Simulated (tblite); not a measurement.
# C4H10BOP: the cost of one run

Programs: tblite 0.8.0 and PySCF 2.14.0, with density-fitted response routines of our own. Each step states its level of theory. These are calculated values for one molecule in the gas phase, unless marked as measured. Atoms are numbered from 0 throughout.

### 1 Starting geometry

17 atoms, charge 0, multiplicity 1; geometry from: force field or distance geometry start.

Bonds of the start (Å): C0–C1 1.33, C1–C2 1.48, C2–O3 1.25, C1–C4 1.51, C4–B5 1.60, B5–P6 1.90, C0–H7 1.09, C0–H8 1.09, C2–H9 1.10, C4–H10 1.12, C4–H11 1.12, B5–H12 1.20, B5–H13 1.19, P6–H14 1.41, P6–H15 1.40, P6–H16 1.40.

### 2 Relaxing the molecule with GFN2-xTB

Job settings and geometry (Å):

```
{"job": {"kind": "relax", "xc": "GFN2-xTB", "basis": "xTB"}, "charge": 0, "multiplicity": 1}
C     -1.789900     1.608200    -0.536100
C     -1.415900     0.340300    -0.644800
C     -2.370900    -0.745300    -0.348600
O     -2.033300    -1.943900    -0.407000
C      0.019000     0.004200    -0.974500
B      0.904900    -0.148400     0.346000
P      2.698800    -0.572500    -0.116700
H     -1.094800     2.424800    -0.709900
H     -2.811800     1.864300    -0.268400
H     -3.409200    -0.503100    -0.093000
H      0.455000     0.799800    -1.625500
H      0.057800    -0.943800    -1.560400
H      0.897000     0.876300     0.971200
H      0.472900    -1.018000     1.031800
H      3.461800    -0.696500     1.062200
H      3.230600     0.451700    -0.901900
H      2.721000    -1.786000    -0.822500
```

Launch:

```sh
OMP_NUM_THREADS=1 python probes_run.py task.json out
```

The driver reads the jobs from task.json and runs them one after another.

Q: Estimate the wall time and peak memory of this first job on 1 thread of Arm Neoverse N1, shared host.

About 2 s, with a peak of 0.18 GiB.
